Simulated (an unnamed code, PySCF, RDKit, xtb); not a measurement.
# C5H11AlO: which of the isomers drawn lies lowest?, part 4 of 4

A sample of isomers of C5H11AlO is drawn. Aim: find which of them has the lowest free energy at 298.15 K, then its properties. The sample is small against all isomers, and the most stable one of this formula need not be in it.

xtb, the unnamed code and PySCF; isolated molecules. Earlier steps stand in the parts before.

### 15 NMR shieldings (GIAO PBE0/pcSseg-1)

An in-house driver calls PySCF's response routines at GIAO PBE0/pcSseg-1; it has no typed input.

The program printed:

```text
coarse grid: 14960 points
cycle   1  E = -514.1600399209  dE =  4.112e-01  |g| = 8.199e-01  |ddm| = 3.623e+00
cycle   2  E = -513.9393458408  dE =  2.207e-01  |g| = 1.340e+00  |ddm| = 1.850e+00
cycle   3  E = -514.2928847599  dE = -3.535e-01  |g| = 1.817e-01  |ddm| = 1.347e+00
cycle   4  E = -514.2998246935  dE = -6.940e-03  |g| = 4.518e-02  |ddm| = 1.692e-01
cycle   5  E = -514.3003119087  dE = -4.872e-04  |g| = 9.943e-03  |ddm| = 3.864e-02
cycle   6  E = -514.3003282922  dE = -1.638e-05  |g| = 5.947e-03  |ddm| = 1.326e-02
cycle   7  E = -514.3003376445  dE = -9.352e-06  |g| = 7.126e-04  |ddm| = 5.219e-03
final grid: 138232 points
cycle   8  E = -514.3514343720  dE = -1.540e-05  |g| = 1.146e-02  |ddm| = 2.039e-02
cycle   9  E = -514.3514055318  dE =  2.884e-05  |g| = 1.687e-02  |ddm| = 1.908e-02
cycle  10  E = -514.3514620272  dE = -5.650e-05  |g| = 1.887e-03  |ddm| = 1.196e-02
cycle  11  E = -514.3514627782  dE = -7.510e-07  |g| = 1.025e-04  |ddm| = 1.533e-03
cycle  12  E = -514.3514627800  dE = -1.818e-09  |g| = 5.026e-05  |ddm| = 1.531e-04
cycle  13  E = -514.3514627804  dE = -4.495e-10  |g| = 2.422e-05  |ddm| = 5.312e-05
converged SCF energy = -514.3514627804

GIAO shielding tensors (ppm)
atom      isotropic    diamagn.    paramagn.     s11        s22        s33       span
  0 C       68.226     259.130    -190.904    -36.490     84.263    156.906    193.395
  1 C       35.652     264.427    -228.775    -82.661     26.792    162.823    245.483
  2 C      160.086     258.687     -98.601    137.809    162.655    179.794     41.985
  3 C      200.759     255.291     -54.531    191.844    196.190    214.245     22.401
  4 C      128.360     242.803    -114.443     99.565    105.238    180.279     80.714
  5 Al     437.854     800.579    -362.725    341.476    424.834    547.252    205.776
  6 O      297.859     399.401    -101.543    198.699    336.305    358.573    159.874
  7 H       26.176      31.899      -5.724     22.360     25.696     30.471      8.111
  8 H       25.969      30.586      -4.617     23.011     25.216     29.679      6.668
  9 H       24.588      32.179      -7.592     22.360     25.020     26.383      4.023
 10 H       29.450      31.281      -1.831     26.008     27.187     35.155      9.146
 11 H       29.284      30.598      -1.314     26.077     26.675     35.099      9.023
 12 H       31.432      31.721      -0.289     27.040     28.178     39.078     12.038
 13 H       30.994      33.338      -2.344     26.694     28.286     38.002     11.308
 14 H       31.937      31.787       0.150     27.075     29.387     39.349     12.274
 15 H       27.325      29.145      -1.820     23.054     24.861     34.061     11.007
 16 H       27.398      31.336      -3.938     22.738     26.197     33.260     10.523
 17 H       27.251      28.237      -0.986     23.036     24.599     34.117     11.081
```

Isotropic shieldings (absolute, not shifts):

```csv
atoms,shielding (ppm)
C1,68.2
C2,35.7
C3,160.1
C4,200.8
C5,128.4
Al6,437.9
O7,297.9
H8,26.18
H9,25.97
H10,24.59
H11,29.45
H12,29.28
H13,31.43
H14,30.99
H15,31.94
H16,27.33
H17,27.40
H18,27.25
```

### 16 The cation at the same geometry (PBE0/def2-SVPD)

input.yaml reads:

```yaml
crystal:
  periodic: [false, false, false]
  atoms:
    - {symbol: C, position_ang: [-1.623745, -2.217937, -1.946000]}
    - {symbol: C, position_ang: [-0.960716, -1.373722, -2.790644]}
    - {symbol: C, position_ang: [0.512546, -1.235979, -2.916856]}
    - {symbol: C, position_ang: [0.762485, -1.315779, 0.539475]}
    - {symbol: C, position_ang: [-0.467182, 2.234542, -0.205938]}
    - {symbol: Al, position_ang: [0.370417, -0.370128, -1.134463]}
    - {symbol: O, position_ang: [-0.074778, 1.298355, -1.168848]}
    - {symbol: H, position_ang: [-1.101798, -3.020072, -1.397155]}
    - {symbol: H, position_ang: [-2.715738, -2.159792, -1.829095]}
    - {symbol: H, position_ang: [-1.563782, -0.604104, -3.308461]}
    - {symbol: H, position_ang: [1.069791, -2.189087, -2.830126]}
    - {symbol: H, position_ang: [0.846841, -0.635349, -3.778921]}
    - {symbol: H, position_ang: [1.730221, -0.968711, 0.960394]}
    - {symbol: H, position_ang: [-0.012445, -1.131407, 1.311882]}
    - {symbol: H, position_ang: [0.840282, -2.412209, 0.392173]}
    - {symbol: H, position_ang: [-1.538391, 2.517354, -0.334240]}
    - {symbol: H, position_ang: [-0.346363, 1.871545, 0.843922]}
    - {symbol: H, position_ang: [0.129708, 3.171051, -0.299796]}
basis:
  gaussian: {orbitals: def2-SVPD}
total_charge: 1
magnetization: {spin_polarized: true, initial_magnetization: 1}
hamiltonian: {xc: {name: PBE0}}
```

Launch:

```console
$ dft run input.yaml --threads 2 --pin off --max-ram 5220MiB --events-out events.jsonl --progress --plain --runs-dir runs
```

The program printed, shortened:

```text
Warning: RAYON_NUM_THREADS=2 ignored (pool sized by the plan → 2); use --threads N
[... 2 set-up lines as earlier in the session ...]
[...]
1979 factors; their error is unknown
[...]
mean field -13981.91460495 eV, -513.8258844497 hartree, gradient 2.5e-5 eV, S^2 0.770960; 4 other end points of the search recorded, 0 dependent functions left out
reference -13981.91465206 eV, -513.8258861810 hartree; 31, 30 occupied and 204, 205 virtual orbitals, 1979 factors
Total energy: -13981.91465206 eV, -513.8258861810 hartree
```

Wall time 62 s (2 threads of Intel Xeon at 2.50GHz (Skylake/Cascade Lake), shared host); peak memory 1 GiB.

Difference from the parent: 8.44 eV.

### 17 The anion at the same geometry (PBE0/def2-SVPD)

Changes to input.yaml since step 16:

```diff
@@ -23,4 +23,5 @@
   gaussian: {orbitals: def2-SVPD}
-total_charge: 1
+total_charge: -1
 magnetization: {spin_polarized: true, initial_magnetization: 1}
 hamiltonian: {xc: {name: PBE0}}
+scf: {lower_state_search: off}
```

Launch:

```console
$ dft run input.yaml --threads 2 --pin off --max-ram 5220MiB --events-out events.jsonl --progress --plain --runs-dir runs
```

The program printed, shortened:

```text
Warning: RAYON_NUM_THREADS=2 ignored (pool sized by the plan → 2); use --threads N
[... 2 set-up lines as earlier in the session ...]
[...]
1979 factors; their error is unknown
[...]
mean field -13989.58262683 eV, -514.1076790563 hartree, gradient 4.1e-6 eV, S^2 0.752500; 0 other end points of the search recorded, 0 dependent functions left out
reference -13989.58268890 eV, -514.1076813373 hartree; 32, 31 occupied and 203, 204 virtual orbitals, 1979 factors
Total energy: -13989.58268890 eV, -514.1076813373 hartree
Checks for a lower state left out: stability, starts, cluster_reference, orbital_swaps, neighbouring_geometries, increment
```

It took 31 s on 2 threads of Intel Xeon at 2.50GHz (Skylake/Cascade Lake), shared host; peak memory 0.92 GiB.

Parent less the species with the added electron: -0.77 eV. In this basis the extra electron isn't bound at this geometry, so the number hangs on the basis; a diffuse state bound by the dipole can't be described by it.

### 18 The triplet at the same geometry (PBE0/def2-SVPD)

Changes to input.yaml since step 17:

```diff
@@ -22,6 +22,8 @@
 basis:
-  gaussian: {orbitals: def2-SVPD}
-total_charge: -1
-magnetization: {spin_polarized: true, initial_magnetization: 1}
-hamiltonian: {xc: {name: PBE0}}
-scf: {lower_state_search: off}
+  gaussian:
+    orbitals: def2-SVPD
+magnetization:
+  spin_polarized: true
+  initial_magnetization: 2
+hamiltonian:
+  xc: pbe0
```

Launch:

```console
$ dft run input.yaml --threads 2 --pin off --max-ram 5220MiB --events-out events.jsonl --progress --plain --runs-dir runs
```

The program printed, shortened:

```text
Warning: RAYON_NUM_THREADS=2 ignored (pool sized by the plan → 2); use --threads N
[... 2 set-up lines as earlier in the session ...]
[...]
1979 factors; their error is unknown
[...]
mean field -13986.71507056 eV, -514.0022983072 hartree, gradient 4.8e-5 eV, S^2 2.009398; 0 other end points of the search recorded, 0 dependent functions left out
reference -13986.71512383 eV, -514.0023002649 hartree; 32, 30 occupied and 203, 205 virtual orbitals, 1979 factors
Total energy: -13986.71512383 eV, -514.0023002649 hartree
```

Wall time 39 s (2 threads of Intel Xeon at 2.50GHz (Skylake/Cascade Lake), shared host); peak memory 1 GiB.

It lies 3.64 eV above the singlet.

### 19 Summary of results

This closing draws on all 4 parts.

```
                                           quantity                                                                                                                  value
                             lowest structure found                                                                         [CH2][CH]1[CH2][Al]1([CH3])[O][CH3] ‡, singlet
                                      next finalist                                               [CH2][CH][CH2][AlH]1[CH2][O]1[CH3] ‡, singlet, 50.9 kcal/mol higher in G
          share at equilibrium, among the finalists                                                                                                                100.0 %
                                             funnel  12 starts, 10 minima at GFN2-xTB from these starts (12 with those found later), 6 screening runs, 3 relaxed, 2 ranked
                     dipole moment (PBE0/def2-SVPD)                                                                                                                 0.72 D
                       HOMO energy (PBE0/def2-SVPD)                                                                                                               -6.63 eV
                       LUMO energy (PBE0/def2-SVPD)                                                                                                               -0.50 eV
                     HOMO–LUMO gap (PBE0/def2-SVPD)                                                                                                                6.14 eV
              lowest excitation (TD-PBE0/def2-SVPD)                                                                                                    5.33 eV (f = 0.123)
lowest triplet excitation, same level, Tamm-Dancoff                                                                                                                3.66 eV
                         vertical ionisation energy                                                                                                                8.44 eV
                         vertical electron affinity                                                                     -0.77 eV (unbound: the value depends on the basis)
                      vertical triplet less singlet                                                                                                               +3.64 eV
```

What this shows: `[CH2][CH]1[CH2][Al]1([CH3])[O][CH3]` ‡ comes out lowest. Among the finalists first place is clear (50.9 kcal/mol); structures outside the list aren't covered. PBE-D3(BJ)/def2-SVP, HF/def2-SVP and MP2/def2-SVP already put its bonding pattern lowest among the structures in one piece. One minimum inside the window was never screened. The search is not exhaustive (a finite list of starts, one conformer a finalist), so a lower isomer can't be ruled out. Only 3 drawn patterns were tried, so whole families of isomers are missing, and the result ranks this sample alone. The lowest isomer need not be the one that is made and kept in a bottle, which depends on barriers.

‡ marks the bonded skeleton alone, with all bonds drawn single: no Lewis structure was assigned that passes a check against the bond lengths.
